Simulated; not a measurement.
# MnAl2O4: the cost of one run

Method: DFT PBE+U (U_eff = 3.9 eV on Mn 3d), scalar-relativistic, plane waves, PAW.

**1. The system as given**

It takes space group Fd-3m (No. 227, cubic). The conventional cell has a = 8.187 Å, b = 8.187 Å, c = 8.187 Å, α = 90.00°, β = 90.00°, γ = 90.00°. Around Mn (site symmetry -43m) lie 4 O at 2.00 Å. Al (site symmetry -3m) has 6 O at 1.92 Å as nearest neighbours. O (site symmetry 3m) is surrounded by 3 Al at 1.92 Å and 1 Mn at 2.00 Å.

As a file:

```cif
data_structure
_symmetry_space_group_name_H-M 'P 1'
_symmetry_Int_Tables_number 1
_cell_length_a 5.7888
_cell_length_b 5.7888
_cell_length_c 5.7888
_cell_angle_alpha 60.000
_cell_angle_beta 60.000
_cell_angle_gamma 60.000
_cell_volume 137.17
loop_
_atom_site_label
_atom_site_type_symbol
_atom_site_fract_x
_atom_site_fract_y
_atom_site_fract_z
_atom_site_occupancy
Mn1 Mn 0.75000 0.75000 0.75000 1
Mn2 Mn 0.50000 0.50000 0.50000 1
Al1 Al 0.12500 0.12500 0.62500 1
Al2 Al 0.62500 0.12500 0.12500 1
Al3 Al 0.12500 0.12500 0.12500 1
Al4 Al 0.12500 0.62500 0.12500 1
O1 O 0.89138 0.89138 0.89138 1
O2 O 0.35862 0.92414 0.35862 1
O3 O 0.32586 0.89138 0.89138 1
O4 O 0.89138 0.89138 0.32586 1
O5 O 0.35862 0.35862 0.35862 1
O6 O 0.89138 0.32586 0.89138 1
O7 O 0.35862 0.35862 0.92414 1
O8 O 0.92414 0.35862 0.35862 1
```

Starting moments: Mn 5.00 μB.

**2. First run, at the start cell**

The input, input.yaml:

```yaml
crystal:
  lattice:
    - [0.0, 4.0933241557, 4.0933241557]
    - [4.0933241557, 0.0, 4.0933241557]
    - [4.0933241557, 4.0933241557, 0.0]
  atoms:
    - { symbol: Mn, position: [0.75, 0.75, 0.75], spin: 5.0 }
    - { symbol: Mn, position: [0.5, 0.5, 0.5], spin: 5.0 }
    - { symbol: Al, position: [0.125, 0.125, 0.625] }
    - { symbol: Al, position: [0.625, 0.125, 0.125] }
    - { symbol: Al, position: [0.125, 0.125, 0.125] }
    - { symbol: Al, position: [0.125, 0.625, 0.125] }
    - { symbol: O, position: [0.89138102, 0.89138102, 0.89138102] }
    - { symbol: O, position: [0.35861898, 0.92414306, 0.35861898] }
    - { symbol: O, position: [0.32585694, 0.89138102, 0.89138102] }
    - { symbol: O, position: [0.89138102, 0.89138102, 0.32585694] }
    - { symbol: O, position: [0.35861898, 0.35861898, 0.35861898] }
    - { symbol: O, position: [0.89138102, 0.32585694, 0.89138102] }
    - { symbol: O, position: [0.35861898, 0.35861898, 0.92414306] }
    - { symbol: O, position: [0.92414306, 0.35861898, 0.35861898] }
basis:
  ecutwfc: 420
  ecutrho_ratio: 4
kpoints:
  mp_grid: { grid: [3, 3, 3] }
hamiltonian:
  xc: pbe
  hubbard: { sites: [{ species: Mn, l: d, u_eff: 3.9 }] }
scf:
  occupations: { method: gaussian, width: 0.05 }
output:
  forces: true
  stress: true
  eigenvalues: true
  populations: true
  hubbard: { sites: [{ species: Mn, l: d }] }
magnetization:
  spin_polarized: true
```

Run with:

```console
$ dft run input.yaml --threads 4 --pin off --max-ram 10240MiB --backend cpu --events-out ev --progress --plain --runs-dir out
```

**Question.** How long does this run take on 4 threads of Intel Xeon Platinum 8488C (Sapphire Rapids), shared host, and how much memory does it need?

About 2.3 s, with a peak of 0.58 GiB.
